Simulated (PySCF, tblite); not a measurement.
# C₅H₁₂BN₃O: geometry, infrared bands and NMR shifts

What infrared bands and NMR shifts should C₅H₁₂BN₃O (`C/N=C/C(C)=C/OB(N)N`) show?

Computed with tblite 0.8.0 and PySCF 2.14.0, with density-fitted response routines of our own, on a single molecule in the gas phase. Atoms count from 0, in the outputs and in this text.

### Step 1. The starting structure

22 atoms, charge 0, multiplicity 1; geometry from: force field or distance geometry start.

Bonds of the start (Å): C0–N1 1.47, N1–C2 1.28, C2–C3 1.49, C3–C4 1.50, C3–C5 1.34, C5–O6 1.39, O6–B7 1.49, B7–N8 1.52, B7–N9 1.53, C0–H10 1.11, C0–H11 1.10, C0–H12 1.12, C2–H13 1.08, C4–H14 1.12, C4–H15 1.11, C4–H16 1.11, C5–H17 1.08, N8–H18 1.04, N8–H19 1.05, N9–H20 1.04, N9–H21 1.05.

### Step 2. Geometry optimisation with GFN2-xTB

Job settings and geometry (Å):

```
{"job": {"kind": "relax", "xc": "GFN2-xTB", "basis": "xTB"}, "charge": 0, "multiplicity": 1}
C      4.070900    -0.246900     1.376300
N      2.889900    -0.585600     0.569400
C      1.748000    -0.036900     0.771600
C      0.571400    -0.394800    -0.071300
C      0.699600    -1.454800    -1.129800
C     -0.584000     0.264300     0.095100
O     -1.686200    -0.015000    -0.709300
B     -2.992100     0.689600    -0.580500
N     -3.213400     1.780400     0.449100
N     -4.143900     0.296200    -1.506500
H      4.298000     0.832200     1.253200
H      4.925600    -0.848800     1.037100
H      3.864900    -0.464100     2.458800
H      1.630300     0.719400     1.538700
H      0.911500    -0.954600    -2.108100
H      1.516300    -2.165100    -0.893400
H     -0.232900    -2.043600    -1.222600
H     -0.648000     1.029500     0.858200
H     -2.509100     2.532300     0.277000
H     -3.018600     1.376600     1.395500
H     -4.312000    -0.718100    -1.371600
H     -3.796700     0.426900    -2.487600
```

The run is started by

```console
$ OMP_NUM_THREADS=1 python probes_run.py task.json out
```

This one command runs all jobs of the session in turn.

The log of the run:

```text
step      E/eV     max force
  0    -839.98146    2.338
  1    -840.28341    1.679
  2    -840.46857    1.220
  3    -840.51037    0.696
  4    -840.53861    0.467
  5    -840.57419    0.394
  6    -840.59039    0.304
  7    -840.60266    0.233
  8    -840.60967    0.221
  9    -840.61546    0.214
 10    -840.61943    0.167
 11    -840.62185    0.108
 12    -840.62365    0.106
 13    -840.62580    0.113
 14    -840.62813    0.113
 15    -840.63005    0.089
 16    -840.63145    0.075
 17    -840.63276    0.111
 18    -840.63435    0.119
 19    -840.63610    0.110
 20    -840.63753    0.087
 21    -840.63842    0.073
 22    -840.63899    0.069
 23    -840.63945    0.055
 24    -840.63992    0.051
 25    -840.64048    0.064
 26    -840.64124    0.088
 27    -840.64228    0.093
 28    -840.64375    0.113
 29    -840.64601    0.173
 30    -840.65065    0.278
 31    -840.65421    0.836
 32    -840.67062    0.535
 33    -840.70859    0.738
 34    -840.74895    1.512
 35    -840.80406    1.182
 36    -840.75509    1.495
 37    -840.86785    0.844
 38    -840.91547    0.609
 39    -841.00493    0.935
 40    -841.06526    1.497
 41    -841.11928    0.604
 42    -841.17025    0.964
 43    -841.24641    0.955
 44    -841.28145    0.781
 45    -841.31346    0.462
 46    -841.33578    1.110
 47    -841.38440    0.434
 48    -841.42141    0.401
 49    -841.45253    0.318
 50    -841.46953    0.330
 51    -841.48214    0.515
 52    -841.49902    0.384
 53    -841.51584    0.586
 54    -841.54255    0.377
 55    -841.56714    0.388
 56    -841.59454    0.468
 57    -841.61138    0.625
 58    -841.62772    0.827
 59    -841.64987    0.343
 60    -841.66922    0.297
 61    -841.70828    0.480
 62    -841.72896    0.326
 63    -841.74108    0.202
 64    -841.74954    0.219
 65    -841.76280    0.273
 66    -841.76821    0.928
 67    -841.78335    0.271
 68    -841.79253    0.194
 69    -841.80012    0.260
 70    -841.80491    0.216
 71    -841.80988    0.153
 72    -841.81341    0.102
 73    -841.81557    0.087
 74    -841.81732    0.103
 75    -841.81902    0.094
 76    -841.82033    0.081
 77    -841.82147    0.119
 78    -841.82271    0.093
 79    -841.82483    0.099
 80    -841.82616    0.081
 81    -841.82744    0.073
 82    -841.82822    0.069
 83    -841.82907    0.062
 84    -841.83013    0.069
 85    -841.83137    0.082
 86    -841.83269    0.088
 87    -841.83405    0.082
 88    -841.83553    0.084
 89    -841.83710    0.082
 90    -841.83892    0.149
 91    -841.84100    0.131
 92    -841.84381    0.132
 93    -841.84640    0.118
 94    -841.84879    0.124
 95    -841.85035    0.095
 96    -841.85190    0.142
 97    -841.85375    0.147
 98    -841.85699    0.123
 99    -841.85989    0.129
100    -841.86315    0.111
101    -841.86700    0.159
102    -841.87065    0.140
103    -841.87526    0.187
104    -841.87890    0.126
105    -841.88146    0.082
106    -841.88298    0.098
107    -841.88523    0.091
108    -841.88726    0.098
109    -841.88938    0.106
110    -841.89086    0.114
111    -841.89219    0.102
112    -841.89328    0.090
113    -841.89442    0.066
114    -841.89497    0.040
115    -841.89533    0.039
116    -841.89548    0.025
117    -841.89560    0.019
118    -841.89574    0.023
119    -841.89589    0.026
120    -841.89601    0.027
121    -841.89610    0.030
122    -841.89619    0.025
123    -841.89631    0.020
124    -841.89645    0.025
125    -841.89657    0.021
126    -841.89664    0.019
127    -841.89670    0.018
128    -841.89676    0.015
129    -841.89682    0.016
130    -841.89687    0.020
131    -841.89694    0.026
132    -841.89704    0.026
133    -841.89715    0.022
134    -841.89725    0.025
135    -841.89730    0.023
136    -841.89734    0.015
137    -841.89737    0.010
138    -841.89739    0.008
```

Relaxation path: (not every step is listed)

| step | energy from step 0 (eV) | largest force (eV/Å) |
| --- | --- | --- |
| 0 | 0.0000 | 2.3381 |
| 1 | -0.3020 | 1.6791 |
| 2 | -0.4871 | 1.2205 |
| 3 | -0.5289 | 0.6963 |
| 4 | -0.5571 | 0.4669 |
| 5 | -0.5927 | 0.3941 |
| 6 | -0.6089 | 0.3038 |
| 7 | -0.6212 | 0.2328 |
| 8 | -0.6282 | 0.2214 |
| 20 | -0.6561 | 0.0866 |
| 32 | -0.6892 | 0.5348 |
| 44 | -1.3000 | 0.7813 |
| 56 | -1.6131 | 0.4685 |
| 68 | -1.8111 | 0.1941 |
| 80 | -1.8447 | 0.0814 |
| 92 | -1.8623 | 0.1324 |
| 104 | -1.8974 | 0.1257 |
| 116 | -1.9140 | 0.0254 |
| 128 | -1.9153 | 0.0153 |
| 133 | -1.9157 | 0.0223 |
| 134 | -1.9158 | 0.0250 |
| 135 | -1.9158 | 0.0232 |
| 136 | -1.9159 | 0.0153 |
| 137 | -1.9159 | 0.0103 |
| 138 | -1.9159 | 0.0082 |

Distances of close pairs at the start and the end, largest changes first:

| bond | before (Å) | after (Å) | change (Å) |
| --- | --- | --- | --- |
| B7–N9 | 1.529 | 1.407 | -0.122 |
| B7–N8 | 1.516 | 1.411 | -0.106 |
| O6–B7 | 1.489 | 1.387 | -0.103 |
| C5–O6 | 1.393 | 1.337 | -0.055 |
| C2–C3 | 1.491 | 1.442 | -0.049 |
| N9–H21 | 1.049 | 1.002 | -0.047 |
| N8–H19 | 1.047 | 1.002 | -0.045 |
| C0–N1 | 1.470 | 1.426 | -0.044 |

The next job starts from the end point, and lists it.

### Step 3. Infrared spectrum with GFN2-xTB

Job settings and geometry (Å):

```
{"job": {"kind": "ir", "xc": "GFN2-xTB", "basis": "xTB"}, "charge": 0, "multiplicity": 1}
C      3.978076    -0.355834     1.454207
N      2.873758    -0.724778     0.631204
C      1.804407    -0.050018     0.662895
C      0.651765    -0.399007    -0.130292
C      0.754051    -1.562135    -1.070060
C     -0.480187     0.316793     0.004322
O     -1.595503     0.036399    -0.678320
B     -2.807340     0.702701    -0.578017
N     -3.031787     1.829055     0.241012
N     -3.838604     0.169433    -1.373710
H      3.798219     0.546683     2.058030
H      4.848699    -0.196334     0.815506
H      4.206617    -1.191451     2.119004
H      1.691975     0.836471     1.312252
H      1.215870    -1.249513    -2.005655
H      1.382935    -2.328890    -0.627500
H     -0.235390    -1.956985    -1.283273
H     -0.513307     1.151581     0.700954
H     -3.920399     2.289249     0.289458
H     -2.334775     2.255053     0.822044
H     -3.688589    -0.633083    -1.955111
H     -4.770902     0.533994    -1.409800
```

The log of the run:

```text
mode    cm-1     km/mol
  1     -22.1      0.08
  2      41.5      0.24
  3      53.4      0.07
  4      79.3      0.49
  5     121.3      0.80
  6     165.6      0.70
  7     179.6      3.55
  8     208.5     14.47
  9     236.4      0.18
 10     250.7      3.43
 11     287.8      0.51
 12     342.4     96.48
 13     376.6    256.40
 14     380.4     17.86
 15     404.9      0.71
 16     408.2     75.70
 17     465.2      5.39
 18     467.9     15.26
 19     474.3     24.44
 20     514.1     71.65
 21     640.4      0.65
 22     793.1      6.30
 23     825.6      1.13
 24     834.5      2.01
 25     861.5     15.69
 26     901.1     13.59
 27     918.1      0.38
 28    1027.3      3.43
 29    1046.7      2.94
 30    1050.7     70.06
 31    1082.9      0.54
 32    1143.1     16.94
 33    1203.0     38.25
 34    1245.9    587.53
 35    1269.2    919.73
 36    1352.4      6.88
 37    1367.9     39.56
 38    1376.1    240.57
 39    1392.9      8.73
 40    1394.7     11.49
 41    1460.7      9.15
 42    1463.6      1.35
 43    1478.5     11.76
 44    1479.5      6.09
 45    1520.8    208.47
 46    1533.4    184.01
 47    1651.7    452.18
 48    1703.0     24.21
 49    2770.3    132.07
 50    2858.0    116.85
 51    2968.3     29.34
 52    2976.0     74.15
 53    2988.3     55.37
 54    3008.3     27.91
 55    3047.7     18.39
 56    3059.2     11.24
 57    3541.6      4.12
 58    3544.6      5.82
 59    3581.6      0.18
 60    3590.4      0.81
```

The strongest bands and the atoms that carry them (share of the mass-weighted mode):

| cm⁻¹ | km/mol | atoms |
| --- | --- | --- |
| 377 | 256.4 | H21 36 %, C5 13 %, H19 12 % |
| 1246 | 587.5 | H17 27 %, C3 21 %, B7 14 %, H13 14 % |
| 1269 | 919.7 | B7 27 %, O6 21 %, H13 16 % |
| 1376 | 240.6 | B7 50 % |
| 1521 | 208.5 | H21 38 %, H20 38 %, N9 17 % |
| 1533 | 184.0 | H18 39 %, H19 39 %, N8 16 % |
| 1652 | 452.2 | C3 46 %, C5 39 % |
| 2770 | 132.1 | H13 93 % |

### Step 4. Nuclear shieldings: PBE0/pcSseg-1

The job, as its differences from that of step 3:

```diff
@@ -1,2 +1,2 @@
-{"job": {"kind": "ir", "xc": "GFN2-xTB", "basis": "xTB"}, "charge": 0, "multiplicity": 1}
+{"job": {"kind": "nmr", "xc": "PBE0", "basis": "pcSseg-1"}, "charge": 0, "multiplicity": 1}
 C      3.978076    -0.355834     1.454207
```

With the program's defaults for keys left out, this is: GIAO PBE0/pcSseg-1 NMR shielding, non-relativistic, gas phase.

The log of the run:

```text
coarse grid: 18232 points
cycle   1  E = -461.4055643747  dE =  1.481e+00  |g| = 7.783e-01  |ddm| = 4.227e+00
cycle   2  E = -461.3004241316  dE =  1.051e-01  |g| = 1.074e+00  |ddm| = 1.576e+00
cycle   3  E = -461.5282071560  dE = -2.278e-01  |g| = 1.821e-01  |ddm| = 1.028e+00
cycle   4  E = -461.5347012858  dE = -6.494e-03  |g| = 6.898e-02  |ddm| = 2.075e-01
cycle   5  E = -461.5356598868  dE = -9.586e-04  |g| = 2.339e-02  |ddm| = 8.241e-02
cycle   6  E = -461.5357634079  dE = -1.035e-04  |g| = 6.235e-03  |ddm| = 2.140e-02
cycle   7  E = -461.5357702340  dE = -6.826e-06  |g| = 2.129e-03  |ddm| = 5.897e-03
final grid: 175896 points
cycle   8  E = -461.5954087439  dE = -3.425e-05  |g| = 1.410e-02  |ddm| = 3.732e-02
cycle   9  E = -461.5953458677  dE =  6.288e-05  |g| = 2.235e-02  |ddm| = 2.689e-02
cycle  10  E = -461.5954479152  dE = -1.020e-04  |g| = 3.364e-03  |ddm| = 1.860e-02
cycle  11  E = -461.5954505687  dE = -2.653e-06  |g| = 5.176e-04  |ddm| = 3.263e-03
cycle  12  E = -461.5954506178  dE = -4.917e-08  |g| = 2.218e-04  |ddm| = 6.492e-04
cycle  13  E = -461.5954506272  dE = -9.385e-09  |g| = 7.932e-05  |ddm| = 2.318e-04
cycle  14  E = -461.5954506286  dE = -1.345e-09  |g| = 1.638e-05  |ddm| = 7.546e-05
cycle  15  E = -461.5954506286  dE = -6.196e-11  |g| = 6.076e-06  |ddm| = 1.979e-05
converged SCF energy = -461.5954506286

GIAO shielding tensors (ppm)
atom      isotropic    diamagn.    paramagn.     s11        s22        s33       span
  0 C      135.171     244.885    -109.714    107.584    119.576    178.353     70.768
  1 N      -91.118     325.547    -416.665   -453.981    -86.726    267.352    721.333
  2 C       22.956     255.904    -232.947    -71.421     46.713     93.577    164.998
  3 C       59.338     261.637    -202.299    -28.361     54.573    151.801    180.162
  4 C      175.282     246.776     -71.494    162.495    180.473    182.877     20.382
  5 C       32.094     257.296    -225.202    -62.354     55.427    103.209    165.563
  6 O      174.096     398.347    -224.250     80.482    110.205    331.602    251.120
  7 B       80.482     193.558    -113.076     55.878     89.160     96.407     40.529
  8 N      227.334     318.107     -90.774    198.010    225.480    258.512     60.503
  9 N      217.917     316.128     -98.211    187.782    204.075    261.893     74.111
 10 H       28.616      28.767      -0.151     26.416     27.169     32.264      5.848
 11 H       27.621      26.640       0.980     24.423     26.438     32.002      7.578
 12 H       27.692      26.934       0.758     24.581     26.385     32.109      7.527
 13 H       23.969      34.986     -11.017     22.726     23.554     25.627      2.901
 14 H       30.201      30.150       0.051     26.557     26.954     37.091     10.534
 15 H       29.323      31.196      -1.873     23.861     28.445     35.663     11.801
 16 H       29.445      32.031      -2.586     23.817     30.286     34.231     10.414
 17 H       24.940      37.581     -12.641     21.008     22.985     30.826      9.818
 18 H       29.995      29.324       0.670     23.312     27.371     39.301     15.990
 19 H       29.790      34.367      -4.577     22.219     28.092     39.058     16.839
 20 H       29.711      32.130      -2.419     22.904     27.416     38.814     15.910
 21 H       30.094      28.392       1.702     23.429     27.556     39.297     15.868
```

It took 56 s on 1 thread of Arm Neoverse V2, shared host; peak memory 1.1 GiB.

The references, computed at this level on geometries of the same kind, shield at (ppm): 1H TMS 31.72, 13C TMS 186.9, 15N NH3 267.7, 17O H2O 336.1, 11B BF3·OEt2 100.1. Their shielding less the atom's gives the shift. The references are single molecules in the gas phase, so shifts against H2O, NH3, PH3, H3PO4 or CFCl3 are not on the usual liquid scales and can be off by tens of ppm. Atoms listed in one row are averaged.

| atoms | environment | σ (ppm) | δ (ppm) | δ scaled to CDCl3 |
| --- | --- | --- | --- | --- |
| C2 | C=N carbon | 23.0 | 164.0 | 158.1 |
| C5 | alkene carbon bearing oxygen | 32.1 | 154.8 | 149.2 |
| C3 | β carbon of an enol-ether or enamine type C=C | 59.3 | 127.6 | 122.6 |
| C0 | methyl carbon bonded to N | 135.2 | 51.8 | 48.6 |
| C4 | allylic methyl carbon | 175.3 | 11.6 | 9.4 |
| H13 | hydrogen on a C=N carbon | 23.97 | 7.75 | 7.41 |
| H17 | hydrogen on an alkene carbon bearing oxygen | 24.94 | 6.78 | 6.49 |
| H10, H11, H12 | hydrogen on a methyl carbon bonded to N | 27.98 | 3.74 | 3.63 |
| H14, H15, H16 | hydrogen on an allylic methyl carbon | 29.66 | 2.06 | 2.05 |
| H18, H19, H20, H21 | hydrogen on a nitrogen bonded to B | 29.90 | 1.82 | – |
| N1 | imine nitrogen | -91.1 | 358.8 | – |
| N8, N9 | nitrogen bonded to B, 2 H | 222.6 | 45.1 | – |
| O6 | oxygen bonded to C, B | 174.1 | 162.0 | – |
| B7 | boron bonded to 2 N, O | 80.5 | 19.6 | – |

The scaled column applies a straight-line fit of computed shieldings to shifts measured in CDCl3 (root-mean-square error 0.16 ppm for H, 1.9 ppm for C).

The run also stored atomic charges by several schemes (e):

| atoms | Mulliken | IAO | Hirshfeld | ESP fit |
| --- | --- | --- | --- | --- |
| C0 | -0.09 | -0.30 | -0.08 | -0.24 |
| N1 | -0.46 | -0.30 | -0.15 | -0.37 |
| C2 | 0.18 | 0.02 | 0.02 | 0.26 |
| C3 | -0.46 | -0.05 | -0.03 | -0.01 |
| C4 | -0.11 | -0.43 | -0.13 | -0.27 |
| C5 | 0.29 | 0.07 | 0.04 | -0.16 |
| O6 | -0.47 | -0.36 | -0.14 | -0.27 |
| B7 | 0.56 | 0.44 | 0.22 | 0.95 |
| N8, N9 | -0.49 | -0.62 | -0.28 | -1.19 |

Mayer bond orders: C0–N1 1.01, N1–C2 1.84, C2–C3 1.10, C3–C4 1.08, C3–C5 1.73, C5–O6 0.98, O6–B7 1.00, B7–N8 1.18, B7–N9 1.22.

Orbitals, density, ELF and potential are computed afterwards from the orbital file.

Frontier orbitals at PBE0/pcSseg-1, with the share of their density that lies nearest to each atom:

| orbital | energy (eV) | lies on |
| --- | --- | --- |
| HOMO | -6.10 | C3 25 %; C5 20 %; N1 17 % |
| LUMO | -0.41 | C5 24 %; N1 24 %; C2 19 % |

ELF in a plane through or near 18 of the atoms.

Ten even steps from '0' (0.00) to '9' (1.00):
```
0000000000000000000000000000
0000000000000000000000000000
0000000000000000000000000000
0000000000000000056001000000
0000026500110000099328500000
0000189921990186099789940000
0000189924991499068399930000
0000149914990599206564100000
0000344524561388215840000000
0000472858575820772853797000
0000243757493775555286999000
0000000897044531883433998000
0000001894059710780288442000
0000000320786793020699200000
0000000001981999000699200000
0000000002763899100043000000
0000000000211376000000000000
0000000000000000000000000000
0000000000000000000000000000
0000000000000000000000000000
```
The map spans 15.2 Å across and 9.8 Å up, centred on the molecule. Atoms in the plane (x, y in Å): C0 (-4.2, 0.6), N1 (-3.0, -0.2), C2 (-1.9, 0.4), C3 (-0.7, -0.4), C4 (-0.7, -1.9), C5 (0.5, 0.3), O6 (1.7, -0.4), B7 (2.9, 0.2), N8 (3.2, 1.6), N9 (4.0, -0.7), H10 (-4.0, 1.7), H13 (-1.8, 1.5), H16 (0.2, -2.3), H17 (0.5, 1.3), H18 (4.1, 2.0), H19 (2.4, 2.3), H20 (3.9, -1.7), H21 (5.0, -0.4).

On the surface of density 0.002 e/bohr³ the electrostatic potential runs from -1.73 V near N1 to 1.83 V near H19.

### Step 5. Results

```
                                                               quantity                                value
                              strongest single infrared mode (GFN2-xTB)                1269 cm⁻¹, 920 km/mol
                                           zero-point energy (GFN2-xTB)                       110.7 kcal/mol
                                 13C shifts against TMS (PBE0/pcSseg-1)  164.0, 154.8, 127.6, 51.8, 11.6 ppm
 1H shifts against TMS (PBE0/pcSseg-1, means over atoms taken as alike)     7.75, 6.78, 3.74, 2.06, 1.82 ppm
15N shifts against NH3 (PBE0/pcSseg-1, means over atoms taken as alike)                      358.8, 45.1 ppm
                                 17O shifts against H2O (PBE0/pcSseg-1)                            162.0 ppm
                            11B shifts against BF3·OEt2 (PBE0/pcSseg-1)                             19.6 ppm
                                  surface potential, least and greatest                   -1.73 V and 1.83 V
```

The optimisation took 138 steps and gained 1.916 eV; among the close pairs (by a distance rule), B7–N9 changed most, from 1.529 to 1.407 Å. The lowest mode is imaginary (22i cm⁻¹), so the xTB geometry is not a minimum. The strongest single mode, at 1269 cm⁻¹, is spread over several atoms, B7, O6, H13 among them. Unscaled tight-binding wavenumbers are off by several per cent, some by more. Its intensities can rank the bands wrongly. At PBE0/pcSseg-1: Shielding is most anisotropic at N1 (span 721 ppm, paramagnetic term -417 ppm). At PBE0/pcSseg-1, counted by nearest atom on the grid, the HOMO lies on C3 25 %; C5 20 %, the LUMO on C5 24 %; N1 24 %.
